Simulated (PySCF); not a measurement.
# C₃H₇ClOSi: core binding energies at several levels of theory

Aim: compute the core binding energies of C₃H₇ClOSi (`Cl[SiH2]OC1CC1`) at several levels, and see how far they spread and what each costs.

Computed with PySCF 2.14.0, with density-fitted response routines of our own, on a single molecule in the gas phase. Atoms count from 0, in the outputs and in this text.

### Step 1. The molecule as given

13 atoms, charge 0, multiplicity 1; geometry from: GFN2-xTB. The atoms were then displaced at random by about 0.01 Å, so the start is not that level's minimum.

Bonds of the start (Å): Cl0–Si1 2.01, Si1–O2 1.61, O2–C3 1.33, C3–C4 1.51, C4–C5 1.49, C5–C3 1.52, Si1–H6 1.46, Si1–H7 1.46, C3–H8 1.11, C4–H9 1.08, C4–H10 1.10, C5–H11 1.07, C5–H12 1.08.

### Step 2. Geometry optimisation at PBE0-D3(BJ)/def2-SVP

Job settings and geometry (Å):

```
{"job": {"xc": "PBE0", "basis": "def2-SVP", "d3": "d3bj", "grid": 1, "shake": 0.01, "kind": "geom"}, "charge": 0, "multiplicity": 1}
Cl     1.461980     0.739240    -2.249470
Si     1.958460     0.446420    -0.328630
O      0.981370    -0.609430     0.404110
C     -0.315100    -0.705520     0.676910
C     -1.269950     0.462400     0.568800
C     -1.366220    -0.643230    -0.422640
H      1.963640     1.763580     0.309040
H      3.232640    -0.268320    -0.265020
H     -0.508010    -1.408480     1.508610
H     -0.848310     1.401870     0.255530
H     -2.054000     0.571730     1.328130
H     -2.200420    -1.317320    -0.366980
H     -1.030260    -0.449840    -1.428710
```

On the command line:

```console
OMP_NUM_THREADS=1 python probes_run.py task.json out
```

One launch serves the whole session: the jobs run in the order shown.

Standard output:

```text
step   0  E = -942.62137738  max force = 0.057846
step   1  E = -942.62805909  max force = 0.013644
step   2  E = -942.62886944  max force = 0.006349
step   3  E = -942.62925912  max force = 0.003282
step   4  E = -942.62942913  max force = 0.006050
step   5  E = -942.62961422  max force = 0.004456
step   6  E = -942.62984950  max force = 0.001576
step   7  E = -942.62992881  max force = 0.001460
step   8  E = -942.63001433  max force = 0.001004
step   9  E = -942.63004085  max force = 0.000611
step  10  E = -942.63006343  max force = 0.000625
step  11  E = -942.63007838  max force = 0.000694
step  12  E = -942.63008733  max force = 0.000844
step  13  E = -942.63008125  max force = 0.001276
step  14  E = -942.63007086  max force = 0.001586
step  15  E = -942.63008467  max force = 0.001108
step  16  E = -942.63009651  max force = 0.000653
step  17  E = -942.63011057  max force = 0.000242
optimisation converged
```

Run time: 2.1 min. Hardware: 1 thread of Arm Neoverse V2, shared host; peak memory 0.55 GiB.

Along the way:

| step | energy from step 0 (eV) | largest force component (eV/Å) |
| --- | --- | --- |
| 0 | 0.0000 | 2.9746 |
| 1 | -0.1818 | 0.7016 |
| 2 | -0.2039 | 0.3265 |
| 3 | -0.2145 | 0.1688 |
| 4 | -0.2191 | 0.3111 |
| 5 | -0.2241 | 0.2291 |
| 6 | -0.2305 | 0.0810 |
| 7 | -0.2327 | 0.0751 |
| 8 | -0.2350 | 0.0516 |
| 9 | -0.2357 | 0.0314 |
| 10 | -0.2364 | 0.0321 |
| 11 | -0.2368 | 0.0357 |
| 12 | -0.2370 | 0.0434 |
| 13 | -0.2368 | 0.0656 |
| 14 | -0.2366 | 0.0816 |
| 15 | -0.2369 | 0.0570 |
| 16 | -0.2373 | 0.0336 |
| 17 | -0.2376 | 0.0124 |

Distances of close pairs at the start and the end, largest changes first:

| bond | before (Å) | after (Å) | change (Å) |
| --- | --- | --- | --- |
| Cl0–Si1 | 2.005 | 2.075 | +0.070 |
| O2–C3 | 1.328 | 1.392 | +0.064 |
| Si1–O2 | 1.614 | 1.648 | +0.033 |
| C3–C5 | 1.522 | 1.491 | -0.031 |
| Si1–H6 | 1.463 | 1.488 | +0.024 |
| C4–C5 | 1.488 | 1.508 | +0.019 |
| C5–H11 | 1.074 | 1.093 | +0.019 |
| Si1–H7 | 1.462 | 1.481 | +0.018 |

The end geometry stands in the next job.

| at the end point | value |
| --- | --- |
| point group (found at 0.08 Å tolerance) | C1 |
| rotational constants (GHz, main isotopes) | 3.887, 1.553, 1.267 |
| dipole moment (D) | 1.61 |

### Step 3. X-ray photoelectron lines: SCAN, X2C

Job settings and geometry (Å):

```
{"job": {"kind": "xps"}, "charge": 0, "multiplicity": 1}
Cl     2.304675     2.718724    -4.389436
Si     2.890584     2.024845    -2.523625
O      1.858304     0.856648    -1.990458
C      0.560808     1.005165    -1.508583
C     -0.259752     2.226697    -1.789574
C     -0.590028     0.913308    -2.452124
H      2.917120     3.204399    -1.617700
H      4.212347     1.374444    -2.671534
H      0.448728     0.538510    -0.524193
H      0.165677     3.005750    -2.429016
H     -0.909709     2.604486    -0.995953
H     -1.483420     0.365666    -2.141232
H     -0.337136     0.823479    -3.511851
```

Method: delta-SCF UKS SCAN, pcX-2 on the ionised atom, pcseg-1 elsewhere, spin-free X2C.

Standard output:

```text
ground state, core basis on atom 0 (Cl), 169 functions
  cycle   1  E = -945.38578561  |g| = 6.77e-01
  cycle   2  E = -945.18167637  |g| = 1.21e+00
  cycle   3  E = -945.47391388  |g| = 1.91e-01
  cycle   4  E = -945.48125645  |g| = 6.21e-02
  cycle   5  E = -945.48207958  |g| = 9.82e-03
  cycle   6  E = -945.48210026  |g| = 4.12e-03
  cycle   7  E = -945.48210462  |g| = 9.64e-04
  cycle   8  E = -945.48210627  |g| = 4.03e-04
  E(ground) = -945.51176177 Eh
hole in Cl 1s of atom 0
  cycle   1  E = -840.28391636  |g| = 5.47e+00
  cycle   2  E = -840.49898593  |g| = 2.25e+00
  cycle   3  E = -841.03176235  |g| = 1.02e+00
  cycle   4  E = -841.42088181  |g| = 5.15e-01
  cycle   5  E = -841.50413926  |g| = 2.41e-01
  cycle   6  E = -841.52647377  |g| = 4.19e-02
  cycle   7  E = -841.52703182  |g| = 2.35e-02
  cycle   8  E = -841.52730751  |g| = 3.21e-03
  cycle   9  E = -841.52731267  |g| = 1.37e-03
  cycle  10  E = -841.52731394  |g| = 2.99e-04
  E(ion) = -841.56511904 Eh   <S^2> = 0.7520   hole on atom = 1.000   binding energy = 2828.532 eV
hole in Cl 2p of atom 0
  cycle   1  E = -937.41996909  |g| = 1.70e+00
  cycle   2  E = -937.27368519  |g| = 1.35e+00
  cycle   3  E = -937.76797532  |g| = 4.88e-01
  cycle   4  E = -937.85961173  |g| = 2.45e-01
  cycle   5  E = -937.88041700  |g| = 7.42e-02
  cycle   6  E = -937.88271778  |g| = 2.50e-02
  cycle   7  E = -937.88300628  |g| = 5.26e-03
  cycle   8  E = -937.88302185  |g| = 1.31e-03
  cycle   9  E = -937.88302117  |g| = 4.27e-04
  E(ion) = -937.92168537 Eh   <S^2> = 0.7519   hole on atom = 1.001   binding energy = 206.536 eV
  2p3/2 = 205.954 eV   2p1/2 = 207.607 eV
ground state, core basis on atom 1 (Si), 169 functions
  cycle   1  E = -945.39972068  |g| = 2.91e-01
  cycle   2  E = -945.39976567  |g| = 5.43e-02
  cycle   3  E = -945.39970307  |g| = 4.60e-02
  cycle   4  E = -945.40013139  |g| = 9.08e-03
  cycle   5  E = -945.40015520  |g| = 1.88e-03
  cycle   6  E = -945.40015388  |g| = 3.10e-04
  E(ground) = -945.40515532 Eh
hole in Si 1s of atom 1
  cycle   1  E = -876.41616455  |g| = 4.35e+00
  cycle   2  E = -875.61216270  |g| = 2.52e+00
  cycle   3  E = -876.52341902  |g| = 1.23e+00
  cycle   4  E = -877.41804077  |g| = 3.06e-01
  cycle   5  E = -877.46171907  |g| = 1.09e-01
  cycle   6  E = -877.46810670  |g| = 4.41e-02
  cycle   7  E = -877.46891816  |g| = 2.50e-02
  cycle   8  E = -877.46915206  |g| = 9.15e-03
  cycle   9  E = -877.46918869  |g| = 1.84e-03
  cycle  10  E = -877.46919063  |g| = 7.19e-04
  cycle  11  E = -877.46919267  |g| = 2.54e-04
  E(ion) = -877.47991702 Eh   <S^2> = 0.7524   hole on atom = 1.000   binding energy = 1848.340 eV
hole in Si 2p of atom 1
  cycle   1  E = -941.08201582  |g| = 1.24e+00
  cycle   2  E = -940.62948817  |g| = 1.37e+00
  cycle   3  E = -941.28786326  |g| = 4.44e-01
  cycle   4  E = -941.39678718  |g| = 1.34e-01
  cycle   5  E = -941.40104207  |g| = 9.16e-02
  cycle   6  E = -941.40447609  |g| = 2.58e-02
  cycle   7  E = -941.40480972  |g| = 4.70e-03
  cycle   8  E = -941.40482219  |g| = 1.99e-03
  cycle   9  E = -941.40482440  |g| = 5.44e-04
  cycle  10  E = -941.40482498  |g| = 1.65e-04
  E(ion) = -941.41882272 Eh   <S^2> = 0.7519   hole on atom = 1.003   binding energy = 108.474 eV
  2p3/2 = 108.307 eV   2p1/2 = 108.934 eV
ground state, core basis on atom 2 (O), 158 functions
  cycle   1  E = -945.32963766  |g| = 1.01e-01
  cycle   2  E = -945.32865669  |g| = 8.63e-02
  cycle   3  E = -945.32936405  |g| = 6.19e-02
  cycle   4  E = -945.33004446  |g| = 5.31e-03
  cycle   5  E = -945.33005502  |g| = 1.02e-03
  cycle   6  E = -945.33005312  |g| = 1.98e-04
  E(ground) = -945.37369246 Eh
hole in O 1s of atom 2
  cycle   1  E = -924.70764927  |g| = 2.23e+00
  cycle   2  E = -923.94120307  |g| = 2.37e+00
  cycle   3  E = -925.42280987  |g| = 5.29e-01
  cycle   4  E = -925.49311295  |g| = 2.97e-01
  cycle   5  E = -925.54085145  |g| = 5.80e-02
  cycle   6  E = -925.54220580  |g| = 1.10e-02
  cycle   7  E = -925.54225501  |g| = 5.16e-03
  cycle   8  E = -925.54226768  |g| = 1.30e-03
  cycle   9  E = -925.54226885  |g| = 4.78e-04
  E(ion) = -925.58564295 Eh   <S^2> = 0.7624   hole on atom = 1.000   binding energy = 538.460 eV
ground state, core basis on atom 3 (C), 158 functions
  cycle   1  E = -945.29884441  |g| = 1.01e-01
  cycle   2  E = -945.29527382  |g| = 1.61e-01
  cycle   3  E = -945.30002001  |g| = 2.13e-02
  cycle   4  E = -945.30010290  |g| = 6.71e-03
  cycle   5  E = -945.30011847  |g| = 1.21e-03
  cycle   6  E = -945.30011486  |g| = 2.34e-04
  E(ground) = -945.34622603 Eh
hole in C 1s of atom 3
  cycle   1  E = -933.98439595  |g| = 1.52e+00
  cycle   2  E = -930.93494288  |g| = 2.73e+00
  cycle   3  E = -934.19159899  |g| = 8.70e-01
  cycle   4  E = -934.45853927  |g| = 5.03e-01
  cycle   5  E = -934.54494283  |g| = 1.25e-01
  cycle   6  E = -934.55074916  |g| = 3.54e-02
  cycle   7  E = -934.55145270  |g| = 1.08e-02
  cycle   8  E = -934.55152926  |g| = 4.19e-03
  cycle   9  E = -934.55154050  |g| = 1.78e-03
  cycle  10  E = -934.55154609  |g| = 8.76e-04
  cycle  11  E = -934.55154528  |g| = 4.23e-04
  E(ion) = -934.59634560 Eh   <S^2> = 0.7736   hole on atom = 1.000   binding energy = 292.519 eV
ground state, core basis on atom 4 (C), 158 functions
  cycle   1  E = -945.29738840  |g| = 5.79e-02
  cycle   2  E = -945.29734229  |g| = 2.24e-02
  cycle   3  E = -945.29734409  |g| = 2.29e-02
  cycle   4  E = -945.29746045  |g| = 1.81e-03
  cycle   5  E = -945.29746218  |g| = 8.40e-04
  cycle   6  E = -945.29746108  |g| = 9.85e-05
  E(ground) = -945.34422427 Eh
hole in C 1s of atom 4
  cycle   1  E = -934.04048335  |g| = 1.51e+00
  cycle   2  E = -933.21404927  |g| = 1.93e+00
  cycle   3  E = -934.54184497  |g| = 4.07e-01
  cycle   4  E = -934.57573855  |g| = 2.95e-01
  cycle   5  E = -934.60742708  |g| = 6.77e-02
  cycle   6  E = -934.60902128  |g| = 2.00e-02
  cycle   7  E = -934.60922308  |g| = 7.70e-03
  cycle   8  E = -934.60926032  |g| = 2.14e-03
  cycle   9  E = -934.60926339  |g| = 1.31e-03
  cycle  10  E = -934.60926465  |g| = 6.12e-04
  cycle  11  E = -934.60926593  |g| = 1.37e-04
  E(ion) = -934.65453412 Eh   <S^2> = 0.7702   hole on atom = 1.000   binding energy = 290.881 eV
```

It took 54 s on 1 thread of Arm Neoverse V2, shared host; peak memory 0.55 GiB.

The holes in one table. −ε is the ground-state orbital energy:

| hole | stands for | environment | ΔSCF (eV; 2p as the shell's mean) | −ε (eV) | ⟨S²⟩ |
| --- | --- | --- | --- | --- | --- |
| Cl1s on Cl0 | Cl0 | chlorine bonded to Si | 2828.53 | 2763.5 | 0.752 |
| Cl2p on Cl0 | Cl0 | chlorine bonded to Si | 206.50 | 193.4 | 0.752 |
| Si1s on Si1 | Si1 | silicon bonded to Cl, O, 2 H | 1848.34 | 1794.9 | 0.752 |
| Si2p on Si1 | Si1 | silicon bonded to Cl, O, 2 H | 108.52 | 97.6 | 0.752 |
| O1s on O2 | O2 | oxygen bonded to C, Si | 538.46 | 517.2 | 0.762 |
| C1s on C3 | C3 | three-membered-ring carbon | 292.52 | 275.6 | 0.774 |
| C1s on C4 | C4, C5 | three-membered-ring carbon | 290.88 | 274.0 | 0.770 |

Each hole run stands for the others of its class of like atoms.

With the spin-orbit splitting: Cl0 2p3/2 205.95, 2p1/2 207.61 eV; Si1 2p3/2 108.31, 2p1/2 108.93 eV. The table gives each 2p level as the mean over the whole 2p shell (two parts 2p3/2, one part 2p1/2), which differs a little from the single hole in the log.

### Step 4. Core holes by ΔSCF: B3LYP, X2C

The job, as its differences from that of step 3:

```diff
@@ -1,2 +1,2 @@
-{"job": {"kind": "xps"}, "charge": 0, "multiplicity": 1}
+{"job": {"kind": "xps", "xc": "B3LYP"}, "charge": 0, "multiplicity": 1}
 Cl     2.304675     2.718724    -4.389436
```

With the program's defaults for keys left out, this is: delta-SCF UKS B3LYP, pcX-2 on the ionised atom, pcseg-1 elsewhere, spin-free X2C.

Standard output:

```text
ground state, core basis on atom 0 (Cl), 169 functions
  cycle   1  E = -945.47522727  |g| = 6.76e-01
  cycle   2  E = -945.32799479  |g| = 1.11e+00
  cycle   3  E = -945.56531849  |g| = 1.39e-01
  cycle   4  E = -945.56917719  |g| = 4.34e-02
  cycle   5  E = -945.56958950  |g| = 6.29e-03
  cycle   6  E = -945.56959681  |g| = 2.50e-03
  cycle   7  E = -945.56960052  |g| = 4.07e-04
  E(ground) = -945.56904793 Eh
hole in Cl 1s of atom 0
  cycle   1  E = -840.46553801  |g| = 5.52e+00
  cycle   2  E = -841.06821655  |g| = 2.09e+00
  cycle   3  E = -841.54394654  |g| = 6.69e-01
  cycle   4  E = -841.64720474  |g| = 4.03e-01
  cycle   5  E = -841.70703699  |g| = 1.20e-01
  cycle   6  E = -841.71249842  |g| = 1.06e-02
  cycle   7  E = -841.71253804  |g| = 6.64e-03
  cycle   8  E = -841.71255994  |g| = 7.17e-04
  cycle   9  E = -841.71256086  |g| = 2.30e-04
  E(ion) = -841.71199588 Eh   <S^2> = 0.7512   hole on atom = 1.000   binding energy = 2826.094 eV
hole in Cl 2p of atom 0
  cycle   1  E = -937.53160907  |g| = 1.66e+00
  cycle   2  E = -937.64580894  |g| = 1.17e+00
  cycle   3  E = -937.96612088  |g| = 2.50e-01
  cycle   4  E = -937.97943306  |g| = 1.85e-01
  cycle   5  E = -937.99244827  |g| = 2.42e-02
  cycle   6  E = -937.99270881  |g| = 6.22e-03
  cycle   7  E = -937.99272960  |g| = 1.04e-03
  cycle   8  E = -937.99273009  |g| = 2.94e-04
  E(ion) = -937.99216164 Eh   <S^2> = 0.7520   hole on atom = 1.001   binding energy = 206.178 eV
  2p3/2 = 205.540 eV   2p1/2 = 207.189 eV
ground state, core basis on atom 1 (Si), 169 functions
  cycle   1  E = -945.46100690  |g| = 1.69e-01
  cycle   2  E = -945.46113669  |g| = 4.69e-02
  cycle   3  E = -945.46125808  |g| = 2.74e-02
  cycle   4  E = -945.46139885  |g| = 5.81e-03
  cycle   5  E = -945.46140755  |g| = 8.42e-04
  cycle   6  E = -945.46140622  |g| = 1.98e-04
  E(ground) = -945.46107307 Eh
hole in Si 1s of atom 1
  cycle   1  E = -876.51451016  |g| = 4.39e+00
  cycle   2  E = -876.47364505  |g| = 2.21e+00
  cycle   3  E = -877.12258675  |g| = 9.02e-01
  cycle   4  E = -877.53323820  |g| = 3.26e-01
  cycle   5  E = -877.57800508  |g| = 1.34e-01
  cycle   6  E = -877.58461346  |g| = 4.37e-02
  cycle   7  E = -877.58546791  |g| = 8.63e-03
  cycle   8  E = -877.58550951  |g| = 2.05e-03
  cycle   9  E = -877.58551245  |g| = 5.26e-04
  cycle  10  E = -877.58551199  |g| = 1.87e-04
  E(ion) = -877.58509728 Eh   <S^2> = 0.7518   hole on atom = 1.000   binding energy = 1846.999 eV
hole in Si 2p of atom 1
  cycle   1  E = -941.14731591  |g| = 1.23e+00
  cycle   2  E = -940.96029433  |g| = 1.18e+00
  cycle   3  E = -941.40897256  |g| = 3.34e-01
  cycle   4  E = -941.46837076  |g| = 9.63e-02
  cycle   5  E = -941.47077864  |g| = 6.08e-02
  cycle   6  E = -941.47234419  |g| = 1.11e-02
  cycle   7  E = -941.47241009  |g| = 1.57e-03
  cycle   8  E = -941.47241256  |g| = 5.86e-04
  cycle   9  E = -941.47241163  |g| = 2.35e-04
  E(ion) = -941.47202882 Eh   <S^2> = 0.7523   hole on atom = 1.002   binding energy = 108.547 eV
  2p3/2 = 108.289 eV   2p1/2 = 108.912 eV
ground state, core basis on atom 2 (O), 158 functions
  cycle   1  E = -945.41680377  |g| = 7.01e-02
  cycle   2  E = -945.41653480  |g| = 5.03e-02
  cycle   3  E = -945.41677765  |g| = 3.69e-02
  cycle   4  E = -945.41701440  |g| = 4.03e-03
  cycle   5  E = -945.41701700  |g| = 5.73e-04
  cycle   6  E = -945.41701873  |g| = 1.12e-04
  E(ground) = -945.41632721 Eh
hole in O 1s of atom 2
  cycle   1  E = -924.81075402  |g| = 2.24e+00
  cycle   2  E = -924.26324693  |g| = 2.28e+00
  cycle   3  E = -925.57746243  |g| = 3.97e-01
  cycle   4  E = -925.61734100  |g| = 2.02e-01
  cycle   5  E = -925.63858669  |g| = 3.48e-02
  cycle   6  E = -925.63906160  |g| = 5.17e-03
  cycle   7  E = -925.63907283  |g| = 2.05e-03
  cycle   8  E = -925.63907439  |g| = 4.72e-04
  E(ion) = -925.63828092 Eh   <S^2> = 0.7569   hole on atom = 1.000   binding energy = 538.188 eV
ground state, core basis on atom 3 (C), 158 functions
  cycle   1  E = -945.38732063  |g| = 7.66e-02
  cycle   2  E = -945.38595163  |g| = 1.09e-01
  cycle   3  E = -945.38803004  |g| = 1.39e-02
  cycle   4  E = -945.38805772  |g| = 7.35e-03
  cycle   5  E = -945.38806932  |g| = 4.24e-04
  E(ground) = -945.38740151 Eh
hole in C 1s of atom 3
  cycle   1  E = -934.07555758  |g| = 1.52e+00
  cycle   2  E = -932.65493577  |g| = 2.28e+00
  cycle   3  E = -934.56378825  |g| = 3.99e-01
  cycle   4  E = -934.60525697  |g| = 2.86e-01
  cycle   5  E = -934.63494410  |g| = 7.23e-02
  cycle   6  E = -934.63691381  |g| = 9.79e-03
  cycle   7  E = -934.63696580  |g| = 3.41e-03
  cycle   8  E = -934.63697632  |g| = 1.40e-03
  cycle   9  E = -934.63697751  |g| = 6.02e-04
  cycle  10  E = -934.63697838  |g| = 1.81e-04
  E(ion) = -934.63637750 Eh   <S^2> = 0.7615   hole on atom = 1.000   binding energy = 292.550 eV
ground state, core basis on atom 4 (C), 158 functions
  cycle   1  E = -945.38595690  |g| = 4.32e-02
  cycle   2  E = -945.38593206  |g| = 1.92e-02
  cycle   3  E = -945.38595466  |g| = 1.61e-02
  cycle   4  E = -945.38601127  |g| = 2.42e-03
  cycle   5  E = -945.38601440  |g| = 3.45e-04
  E(ground) = -945.38554717 Eh
hole in C 1s of atom 4
  cycle   1  E = -934.13196711  |g| = 1.52e+00
  cycle   2  E = -933.49881735  |g| = 1.84e+00
  cycle   3  E = -934.65159787  |g| = 3.22e-01
  cycle   4  E = -934.67696616  |g| = 2.09e-01
  cycle   5  E = -934.69266213  |g| = 3.93e-02
  cycle   6  E = -934.69323086  |g| = 1.06e-02
  cycle   7  E = -934.69329172  |g| = 2.28e-03
  cycle   8  E = -934.69329529  |g| = 8.54e-04
  cycle   9  E = -934.69329598  |g| = 4.94e-04
  E(ion) = -934.69277171 Eh   <S^2> = 0.7605   hole on atom = 1.000   binding energy = 290.965 eV
```

Run time: 69 s. Hardware: 1 thread of Arm Neoverse V2, shared host; peak memory 0.68 GiB.

Binding energies by hole, beside the orbital energy of the ground state; the difference holds orbital relaxation and, for a density functional, its self-interaction error:

| hole | stands for | environment | ΔSCF (eV; 2p as the shell's mean) | −ε (eV) | ⟨S²⟩ |
| --- | --- | --- | --- | --- | --- |
| Cl1s on Cl0 | Cl0 | chlorine bonded to Si | 2826.09 | 2771.9 | 0.751 |
| Cl2p on Cl0 | Cl0 | chlorine bonded to Si | 206.09 | 196.1 | 0.752 |
| Si1s on Si1 | Si1 | silicon bonded to Cl, O, 2 H | 1847.00 | 1804.5 | 0.752 |
| Si2p on Si1 | Si1 | silicon bonded to Cl, O, 2 H | 108.50 | 100.2 | 0.752 |
| O1s on O2 | O2 | oxygen bonded to C, Si | 538.19 | 521.3 | 0.757 |
| C1s on C3 | C3 | three-membered-ring carbon | 292.55 | 278.9 | 0.762 |
| C1s on C4 | C4, C5 | three-membered-ring carbon | 290.97 | 277.3 | 0.760 |

Each hole run stands for the others of its class of like atoms.

With the spin-orbit splitting: Cl0 2p3/2 205.54, 2p1/2 207.19 eV; Si1 2p3/2 108.29, 2p1/2 108.91 eV. The table gives each 2p level as the mean over the whole 2p shell (two parts 2p3/2, one part 2p1/2), which differs a little from the single hole in the log.

(Part 1 of 4 ends here.)
